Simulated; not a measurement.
# Ba2B: one candidate structure, part 3 of 4

Where does Ba2B go from the start given, anti-quartz type (P3_121, No. 152)?

DFT PBE, scalar-relativistic, plane waves, PAW. Earlier steps stand in the parts before.

### 4 Coarse relaxation (candidate A)

Contents of input.yaml:

```yaml
crystal:
  lattice:
    - [7.1477743043, 0.0, 0.0]
    - [-3.5738871522, 6.1901541281, 0.0]
    - [0.0, 0.0, 7.3223897083]
  atoms:
    - { symbol: Ba, position: [0.299509716, 0.3747401516, 0.2587181543] }
    - { symbol: Ba, position: [0.6252598484, 0.9247695645, 0.5920514876] }
    - { symbol: Ba, position: [0.0752304355, 0.700490284, 0.925384821] }
    - { symbol: Ba, position: [0.3747401516, 0.299509716, 0.7412818457] }
    - { symbol: Ba, position: [0.9247695645, 0.6252598484, 0.4079485124] }
    - { symbol: Ba, position: [0.700490284, 0.0752304355, 0.074615179] }
    - { symbol: B, position: [0.3485501711, 0.0, 0.3333333333] }
    - { symbol: B, position: [0.0, 0.3485501711, 0.6666666667] }
    - { symbol: B, position: [0.6514498289, 0.6514498289, 0.0] }
basis:
  ecutwfc: 420
kpoints:
  mp_grid: { grid: [3, 3, 4] }
hamiltonian:
  xc: pbe
scf:
  occupations: { method: gaussian, width: 0.1 }
  lower_state_search: "off"
output:
  forces: true
  stress: true
  eigenvalues: true
relax:
  adjacent_minimum: "off"
  f_tol: 0.04
  max_steps: 70
  cell: { stress_tol: 0.4 }
```

The run is started by

```bash
$ dft run input.yaml --threads 1 --pin off --max-ram 2560MiB --backend cpu --events-out ev --progress --plain --runs-dir out
```

The log of the run:

```text
Warning: RAYON_NUM_THREADS=1 ignored (pool sized by the plan → 1); use --threads N
Engine: dft, x86_64-unknown-linux-gnu
Pseudopotentials: kind: paw
Pseudopotential: Ba, paw, valence charge 10, recommended cutoff 420 eV (normal), Ba.paw
Pseudopotential: B, paw, valence charge 3, recommended cutoff 420 eV (normal), B.paw
Functional definition: PBE
  parameter kappa = 0.804
  parameter beta = 0.06672455060314922
  exchange = pbe_x(kappa = kappa, mu = beta*pi^2/3)
  correlation = pbe_c(beta = beta)
Crystal: 9 atoms, lattice volume = 323.985 Å³
Basis set: ecut = 420 eV, 6307 PW (Γ), exchange–correlation on 96×96×100 points (8 copies of the dense FFT grid, shifted against one another)
Bands: 44, of which v1, the nominal top of the filled ones, is band 35 counted from 1 (34 counted from 0)
Symmetry: 6 space group operations
Space group: P3121 (ITA 152), of the structure as read, at distance tolerance 6.9e-5 Å
k-points: 10 of 36 (time reversal used)
Non-local potential: Ba, projectors of the file, l = 0: 3, l = 1: 2, l = 2: 2, l = 3: 2
Non-local potential: B, projectors of the file, l = 0: 2, l = 1: 2, l = 2: 1
PAW form: soft (Blöchl's): semilocal exchange-correlation on the pseudo side does not see the compensation charge
PAW one-centre angular grid: Ba, 194 points (default); XC on 64 Gauss nodes
PAW one-centre angular grid: B, 110 points (default); XC on 64 Gauss nodes
Initial density: superposition of atomic densities (neutral atoms: chi_scale 0, normalization atom), corrected by the library's trained network
Initial wavefunctions: pseudopotential atomic-orbital guess
Functional: x = pbe(κ = 0.804, μ = 0.2195149727645171), c = pbe(β = 0.06672455060314922)
SCF iter   1: F=—  HF=-36158.306433 eV  |F-HF|=—  |Δ(HF+E_count)|=         —  Δρ=2.38e-3  dr2=2.67e-2  ethr=1.77e-3  ⟨swp⟩=13.3  Hψ=2851  notcnv=0
preconditioner: auto → Kerker (q_TF=auto, 2.108 Å⁻¹)  [metal: Δε(μ)=0.045 eV  Ē_g=10.098 eV  σ=0.100 eV  W_gap=0.24  n_scr=58 (ndim 8)  ℏωp=15.6 eV  f_vac=0.000  D(μ)=12.36/eV (n_scr^D=84)]
SCF iter   2: F=—  HF=-36158.309912 eV  |F-HF|=—  |Δ(HF+E_count)|=   3.48e-3  Δρ=1.42e-3  dr2=1.07e-2  ethr=3.88e-5  ⟨swp⟩=1.5  Hψ=569  notcnv=0
SCF iter   3: F=—  HF=-36158.311344 eV  |F-HF|=—  |Δ(HF+E_count)|=   1.43e-3  Δρ=2.82e-4  dr2=4.64e-4  ethr=1.55e-5  ⟨swp⟩=3.0  Hψ=784  notcnv=0
SCF iter   4: F=—  HF=-36158.311373 eV  |F-HF|=—  |Δ(HF+E_count)|=   2.84e-5  Δρ=1.08e-4  dr2=6.72e-5  ethr=6.72e-7  ⟨swp⟩=2.0  Hψ=523  notcnv=0
SCF iter   5: F=—  HF=-36158.311391 eV  |F-HF|=—  |Δ(HF+E_count)|=   1.87e-5  Δρ=2.61e-5  dr2=3.80e-6  ethr=9.73e-8  ⟨swp⟩=2.2  Hψ=754  notcnv=0
SCF iter   6: F=—  HF=-36158.311392 eV  |F-HF|=—  |Δ(HF+E_count)|=   9.02e-7  Δρ=6.93e-6  dr2=2.22e-7  ethr=5.51e-9  ⟨swp⟩=2.7  Hψ=759  notcnv=0
SCF iter   7: F=-36158.311392 eV  HF=-36158.311392 eV  |F-HF|=6.40e-9  |Δ(HF+E_count)|=   1.31e-7  Δρ=1.83e-6  dr2=2.73e-8  ethr=1.45e-10  ⟨swp⟩=11.1  Hψ=2217  notcnv=0
SCF 1 converged in 7 iterations: F = -36158.311392 eV  dr2 = 2.73e-8
relax step   1: F+E_penalty+E_count = -36158.31139229 eV  Δ(F+E_penalty+E_count) = +0.000e0 eV  max|allowed force component| = 4.606e-2 eV/Å  Δτ_max = 0.0000 Å  P = -0.008 GPa  Ω = 323.985 Å³  (7 SCF iters, dr2 threshold 1.00e-7 eV, accepted)
Crystal: 9 atoms, lattice volume = 321.638 Å³
Basis set: ecut = 420 eV, 6187 PW (Γ), exchange–correlation on 96×96×100 points (8 copies of the dense FFT grid, shifted against one another)
Initial density: handed on by an earlier stage of this run
Initial wavefunctions: those handed on with the density
iter 1 solved again at ethr=2.66e-5 eV; its pass at ethr=3.10e-3 eV (dr2=1.83e-2 eV) is discarded
SCF iter   1: F=—  HF=-36158.312833 eV  |F-HF|=—  |Δ(HF+E_count)|=         —  Δρ=2.11e-3  dr2=2.07e-2  ethr=2.66e-5  ⟨swp⟩=1.9  Hψ=2577  notcnv=0
preconditioner: auto → Kerker (q_TF=auto, 2.111 Å⁻¹)  [metal: Δε(μ)=0.068 eV  Ē_g=10.177 eV  σ=0.100 eV  W_gap=0.34  n_scr=58 (ndim 8)  ℏωp=15.6 eV  f_vac=0.000  D(μ)=11.76/eV (n_scr^D=82)]
SCF iter   2: F=—  HF=-36158.311093 eV  |F-HF|=—  |Δ(HF+E_count)|=   1.74e-3  Δρ=1.24e-3  dr2=8.13e-3  ethr=2.66e-5  ⟨swp⟩=1.0  Hψ=440  notcnv=0
SCF iter   3: F=—  HF=-36158.310168 eV  |F-HF|=—  |Δ(HF+E_count)|=   9.25e-4  Δρ=1.96e-4  dr2=2.87e-4  ethr=1.18e-5  ⟨swp⟩=3.0  Hψ=774  notcnv=0
SCF iter   4: F=—  HF=-36158.310164 eV  |F-HF|=—  |Δ(HF+E_count)|=   4.18e-6  Δρ=5.79e-5  dr2=3.66e-5  ethr=4.15e-7  ⟨swp⟩=2.4  Hψ=631  notcnv=0
SCF iter   5: F=—  HF=-36158.310173 eV  |F-HF|=—  |Δ(HF+E_count)|=   9.40e-6  Δρ=1.57e-5  dr2=2.07e-6  ethr=5.30e-8  ⟨swp⟩=2.6  Hψ=768  notcnv=0
SCF iter   6: F=-36158.310173 eV  HF=-36158.310173 eV  |F-HF|=1.24e-8  |Δ(HF+E_count)|=   2.75e-7  Δρ=4.51e-6  dr2=1.30e-7  ethr=1.92e-10  ⟨swp⟩=6.9  Hψ=2569  notcnv=0
SCF 2 converged in 6 iterations: F = -36158.310173 eV  dr2 = 1.30e-7
relax step   2: F+E_penalty+E_count = -36158.31017346 eV  Δ(F+E_penalty+E_count) = +1.219e-3 eV  max|allowed force component| = 1.063e-1 eV/Å  Δτ_max = 0.0697 Å  P = +0.009 GPa  Ω = 321.638 Å³  energy of the carried Pulay correction = +2.438e-4 eV  (6 SCF iters, dr2 threshold 1.33e-7 eV, rejected (line search))
Crystal: 9 atoms, lattice volume = 322.797 Å³
Basis set: ecut = 420 eV, 6223 PW (Γ), exchange–correlation on 96×96×100 points (8 copies of the dense FFT grid, shifted against one another)
iter 1 solved again at ethr=1.04e-5 eV; its pass at ethr=3.10e-3 eV (dr2=7.18e-3 eV) is discarded
SCF iter   1: F=—  HF=-36158.321917 eV  |F-HF|=—  |Δ(HF+E_count)|=         —  Δρ=1.30e-3  dr2=8.56e-3  ethr=1.04e-5  ⟨swp⟩=2.8  Hψ=2325  notcnv=0
preconditioner: auto → Kerker (q_TF=auto, 2.110 Å⁻¹)  [metal: Δε(μ)=0.061 eV  Ē_g=10.176 eV  σ=0.100 eV  W_gap=0.31  n_scr=58 (ndim 8)  ℏωp=15.6 eV  f_vac=0.000  D(μ)=12.39/eV (n_scr^D=84)]
SCF iter   2: F=—  HF=-36158.320955 eV  |F-HF|=—  |Δ(HF+E_count)|=   9.62e-4  Δρ=7.19e-4  dr2=2.77e-3  ethr=1.04e-5  ⟨swp⟩=1.0  Hψ=440  notcnv=0
SCF iter   3: F=—  HF=-36158.320524 eV  |F-HF|=—  |Δ(HF+E_count)|=   4.31e-4  Δρ=1.17e-4  dr2=9.58e-5  ethr=4.01e-6  ⟨swp⟩=2.1  Hψ=556  notcnv=0
SCF iter   4: F=—  HF=-36158.320503 eV  |F-HF|=—  |Δ(HF+E_count)|=   2.09e-5  Δρ=4.01e-5  dr2=1.11e-5  ethr=1.39e-7  ⟨swp⟩=2.0  Hψ=784  notcnv=0
SCF iter   5: F=—  HF=-36158.320504 eV  |F-HF|=—  |Δ(HF+E_count)|=   1.54e-6  Δρ=9.28e-6  dr2=4.49e-7  ethr=1.60e-8  ⟨swp⟩=2.8  Hψ=802  notcnv=0
SCF iter   6: F=—  HF=-36158.320508 eV  |F-HF|=—  |Δ(HF+E_count)|=   4.10e-6  Δρ=1.95e-6  dr2=2.43e-8  ethr=6.50e-10  ⟨swp⟩=2.1  Hψ=780  notcnv=0
SCF iter   7: F=-36158.320508 eV  HF=-36158.320508 eV  |F-HF|=1.96e-10  |Δ(HF+E_count)|=   8.81e-9  Δρ=5.17e-7  dr2=1.82e-9  ethr=8.35e-12  ⟨swp⟩=7.4  Hψ=2244  notcnv=0
SCF 3 converged in 7 iterations: F = -36158.320508 eV  dr2 = 1.82e-9
relax step   3: F+E_penalty+E_count = -36158.32050843 eV  Δ(F+E_penalty+E_count) = -9.116e-3 eV  max|allowed force component| = 1.485e-2 eV/Å  Δτ_max = 0.0340 Å  P = -0.059 GPa  Ω = 322.797 Å³  energy of the carried Pulay correction = +1.233e-4 eV  (7 SCF iters, accepted)
Initial wavefunctions: pseudopotential atomic-orbital guess (no wavefunctions were taken with the density)
iter 1 solved again at ethr=1.73e-6 eV; its pass at ethr=3.10e-3 eV (dr2=1.19e-3 eV) is discarded
SCF iter   1: F=—  HF=-36158.320393 eV  |F-HF|=—  |Δ(HF+E_count)|=         —  Δρ=5.11e-6  dr2=1.14e-8  ethr=1.73e-6  ⟨swp⟩=3.1  Hψ=3691  notcnv=0
eigensolver tolerance schedule: the retry pair's looser diagonalisation over-reported the residual by 104343.58 of it (diagonalisation noise at an unbounded share of the residual, at the tolerance the schedule requests for it); recorded, not acted on — ethr = c·dr2/N_el stays at c = 1.0e-1
preconditioner: auto → Kerker (q_TF=auto, 2.110 Å⁻¹)  [metal: Δε(μ)=0.066 eV  Ē_g=10.173 eV  σ=0.100 eV  W_gap=0.33  n_scr=58 (ndim 8)  ℏωp=15.6 eV  f_vac=0.000  D(μ)=12.20/eV (n_scr^D=84)]
SCF iter   2: F=—  HF=-36158.320390 eV  |F-HF|=—  |Δ(HF+E_count)|=   3.10e-6  Δρ=2.70e-6  dr2=4.15e-9  ethr=1.65e-11  ⟨swp⟩=4.7  Hψ=1273  notcnv=0
iter 3 did not close the SCF: its close was put off for the readings that it lacked (scf_convergence_deferred on its scf_iter line)
SCF iter   3: F=-36158.320390 eV  HF=-36158.320390 eV  |F-HF|=4.82e-9  |Δ(HF+E_count)|=   5.48e-8  Δρ=8.49e-7  dr2=7.48e-10  ethr=6.01e-12  ⟨swp⟩=3.0  Hψ=854  notcnv=0
iter 4 did not close the SCF: its close was put off for the readings that it lacked (scf_convergence_deferred on its scf_iter line)
SCF iter   4: F=-36158.320390 eV  HF=-36158.320390 eV  |F-HF|=5.82e-11  |Δ(HF+E_count)|=   5.11e-9  Δρ=1.48e-7  dr2=1.38e-10  ethr=1.08e-12  ⟨swp⟩=2.8  Hψ=769  notcnv=0
iter 5 did not close the SCF: its close was put off for the readings that it lacked (scf_convergence_deferred on its scf_iter line)
SCF iter   5: F=-36158.320390 eV  HF=-36158.320390 eV  |F-HF|=0.00e0  |Δ(HF+E_count)|=  7.28e-12  Δρ=5.97e-8  dr2=2.58e-11  ethr=1.00e-12  ⟨swp⟩=1.0  Hψ=440  notcnv=0
iter 6 did not close the SCF: its close was put off for the readings that it lacked (scf_convergence_deferred on its scf_iter line)
SCF iter   6: F=-36158.320390 eV  HF=-36158.320390 eV  |F-HF|=1.46e-11  |Δ(HF+E_count)|=  2.18e-11  Δρ=9.38e-9  dr2=6.35e-13  ethr=1.00e-12  ⟨swp⟩=1.0  Hψ=440  notcnv=0
SCF iter   7: F=-36158.320390 eV  HF=-36158.320390 eV  |F-HF|=0.00e0  |Δ(HF+E_count)|=    0.00e0  Δρ=2.49e-9  dr2=3.41e-14  ethr=1.00e-12  ⟨swp⟩=2.8  Hψ=1143  notcnv=0
SCF 4 converged in 7 iterations: F = -36158.320390 eV  dr2 = 3.41e-14
relax step   4: F+E_penalty+E_count = -36158.32039004 eV  Δ(F+E_penalty+E_count) = +1.184e-4 eV  max|allowed force component| = 1.485e-2 eV/Å  Δτ_max = 0.0000 Å  P = -0.059 GPa  Ω = 322.797 Å³  stress off target by 2.50e-1 GPa  SCF on the basis re-selected at this cell (its energy is not comparable with the rows above)  (7 SCF iters)
basis re-selected at this cell: Δ(F+E_penalty+E_count) = +1.184e-4 eV, ΔP = -0.000 GPa vs the last step (what re-selecting the basis moved, of the pressure what is left beyond the Pulay correction that the steps carried, after the strain that the cell walked since its last selection, with what the two solves' SCF thresholds leave and, on support functions, any second-order correction that the steps lacked; it is no measure of the basis error at this ecutwfc). This SCF's stress stands 2.50e-1 GPa from its target on what of the cell is left free (relax.cell.stress_tol is 4.00e-1 GPa) and its largest allowed force component is 1.48e-2 eV/Å (relax.f_tol is 4.00e-2 eV/Å): within both
SCF converged after 7 iterations
Free energy (F): -36158.320390 eV
Harris-Foulkes:  -36158.320390 eV  (|F-HF|=0.00e0)
Internal energy: -36158.259375 eV  (E = F + TS)
E sigma→0 (E₀):  -36158.289882 eV
Entropy (-TS):   -0.061015 eV (-6.779 meV/atom)
Fermi energy:    7.397591 eV
--- Per-component energies (eV) ---
  E_band       = -345.208314
  E_kinetic    = 1128.270815
  E_local      = -1928.875378  (includes V_loc(G=0)·N_el)
  E_nonlocal   = 386.045259
  E_hartree    = 603.196558
  E_xc         = -1094.023193
  E_vxc        = -914.510731  (∫ρ·V_xc dr)
  E_paw        = -31590.815459  (= ΣΔE_a)
  E_vpaw       = -222.531379  (= ΣTr[D̂ρ^β])
  E_aug_tail   = -0.000016  (compensation charges beyond the density's cutoff)
  E_ewald      = -3662.057962
  E_smearing   = -0.061015  (= −TS)
  E_closure    = 0.000000  (closes the sum)
  Σ components = -36158.320390   (vs F -36158.320390, Δ=0.00e0)
--- Forces (eV/Å), atoms counted from 1 ---
  atom   1  Ba     0.00080818     0.01157421     0.01484712
  atom   2  Ba    -0.01042765    -0.00508720     0.01484712
  atom   3  Ba     0.00961947    -0.00648701     0.01484712
  atom   4  Ba     0.00961947     0.00648701    -0.01484712
  atom   5  Ba     0.00080818    -0.01157421    -0.01484712
  atom   6  Ba    -0.01042765     0.00508720    -0.01484712
  atom   7  B     -0.01120888    -0.00000000    -0.00000000
  atom   8  B      0.00560444    -0.00970717     0.00000000
  atom   9  B      0.00560444     0.00970717     0.00000000
  max |Σ_I F_I| component: 9.89e-17 eV/Å
--- Stress (GPa, compression-positive) ---
        0.036447       0.000000      -0.000000
        0.000000       0.036447      -0.000000
       -0.000000      -0.000000      -0.250317
  P = ⅓ Tr σ = -0.0591 GPa (-0.591 kbar)
--- Band table (eV; the first three rows and the last of 10) ---
  k-point 0: bands = ["-20.7495", "-20.6506", "-20.6506", "-20.5892", "-20.5892", "-20.5460", "-6.6051", "-6.6051", "-6.4576", "-6.2895", "-6.2895", "-6.0976", "-6.0859", "-5.8505", "-5.8505", "-5.8153", "-5.8153", "-5.7910", "-5.7342", "-5.5831", "-5.5831", "-5.4378", "-5.4378", "-5.4291", "1.9013", "2.6640", "2.6640", "6.3854", "6.3854", "6.6952", "7.1967", "7.1967", "7.2478", "7.2890", "7.3125", "7.3125", "7.4759", "7.7368", "7.7368", "8.8591", "8.8591", "8.8917", "9.4015", "9.4015"]
  k-point 1: bands = ["-20.7303", "-20.6406", "-20.6399", "-20.6195", "-20.5856", "-20.5608", "-6.6192", "-6.4102", "-6.3921", "-6.2429", "-6.2307", "-6.1079", "-5.9966", "-5.9913", "-5.8938", "-5.8789", "-5.8658", "-5.6892", "-5.6826", "-5.6030", "-5.5945", "-5.5744", "-5.5716", "-5.4835", "2.0618", "2.5497", "2.6513", "6.2527", "6.5698", "6.6905", "6.9358", "7.0998", "7.2095", "7.4129", "7.4944", "7.5534", "7.6923", "7.7533", "8.0460", "8.8433", "8.8606", "8.9729", "9.1294", "9.2042"]
  k-point 2: bands = ["-20.6823", "-20.6823", "-20.6221", "-20.5994", "-20.5961", "-20.5961", "-6.5878", "-6.2437", "-6.2437", "-6.1486", "-6.1486", "-6.0961", "-6.0054", "-6.0054", "-5.9556", "-5.9413", "-5.9413", "-5.7331", "-5.7298", "-5.7298", "-5.6381", "-5.5837", "-5.5829", "-5.5829", "2.4025", "2.4025", "2.4894", "6.3898", "6.3898", "6.9225", "6.9225", "6.9458", "7.1666", "7.1666", "7.7684", "7.7725", "7.9363", "7.9363", "8.4672", "8.5951", "8.5951", "8.7127", "9.2329", "9.2329"]
  k-point 9: bands = ["-20.6722", "-20.6392", "-20.6392", "-20.6145", "-20.6145", "-20.5995", "-6.4032", "-6.4032", "-6.3671", "-6.2029", "-6.1857", "-6.1857", "-5.9452", "-5.9452", "-5.8915", "-5.8135", "-5.8135", "-5.7739", "-5.7121", "-5.6760", "-5.6721", "-5.6721", "-5.6157", "-5.6157", "2.5650", "2.5650", "2.6273", "6.1453", "6.1453", "6.3147", "6.8607", "6.8678", "6.8678", "7.0705", "7.4296", "7.4296", "7.9873", "8.2292", "8.2292", "8.5345", "8.5670", "8.5670", "9.1283", "9.1283"]
--- Relaxed structure (3 steps of the walk, 2 accepted, 1 SCFs on fresh bases) ---
  F+E_penalty+E_count = -36158.32039004 eV   max|allowed force component| = 1.485e-2 eV/Å   (the final SCF, on the basis selected at the relaxed cell)
  cell:  # Å, volume = 322.7965 Å³
    - [7.1633497882910655, 2.893042399467681e-11, 7.694670466968529e-19]
    - [-3.581674894170587, 6.203642892839477, -1.5389340934152335e-18]
    - [7.882646182927529e-19, -1.3653143687046707e-18, 7.2638333866647065]
  atoms:
    - { symbol: Ba, position: [0.29774657716295466, 0.37520697407043635, 0.255630647115285] }
    - { symbol: Ba, position: [0.6247930259295635, 0.9225396030925181, 0.5889639804486183] }
    - { symbol: Ba, position: [0.07746039690748169, 0.7022534228370453, 0.9222973137819516] }
    - { symbol: Ba, position: [0.3752069740704364, 0.2977465771629547, 0.7443693528847151] }
    - { symbol: Ba, position: [0.9225396030925181, 0.6247930259295635, 0.4110360195513817] }
    - { symbol: Ba, position: [0.7022534228370452, 0.07746039690748174, 0.07770268621804836] }
    - { symbol: B, position: [0.34379800278818695, -1.5275894717860535e-19, 0.33333333333333326] }
    - { symbol: B, position: [1.3685142411588805e-30, 0.3437980027881869, 0.6666666666666665] }
    - { symbol: B, position: [0.656201997211813, 0.6562019972118129, 8.583586448454338e-20] }
```

Wall time 31 s (1 thread of Intel Xeon 6975P-C (Granite Rapids), shared host); peak memory 0.53 GiB.

Step by step:

```csv
step,energy from step 1 (eV/cell),largest force component (eV/Å),pressure (GPa),volume (Å³)
1,0.0000,0.0461,-0.01,323.99
2,0.0012,0.1063,0.01,321.64
3,-0.0091,0.0149,-0.06,322.80
4,-0.0090,0.0148,-0.06,322.80
```

Step 1 is the start. Step 4 repeats the geometry before it on a plane-wave basis chosen anew for that cell, so its energy need not be comparable with the rows above. Step 2 was tried and not accepted.

|  | before | after | change |
| --- | --- | --- | --- |
| a (Å) | 7.148 | 7.163 | +0.2 % |
| b (Å) | 7.148 | 7.163 | +0.2 % |
| c (Å) | 7.322 | 7.264 | -0.8 % |
| volume (Å³/atom) | 36.00 | 35.87 | -0.4 % |
| shortest distance (Å) | 2.921 | 2.922 | 0.0 % |
| space group (0.01 Å) | P3_121 | P3_121 | same |

The run keeps the 6 symmetry operations of the start, so it could not have lowered the symmetry.

[end of part 3 of 4]
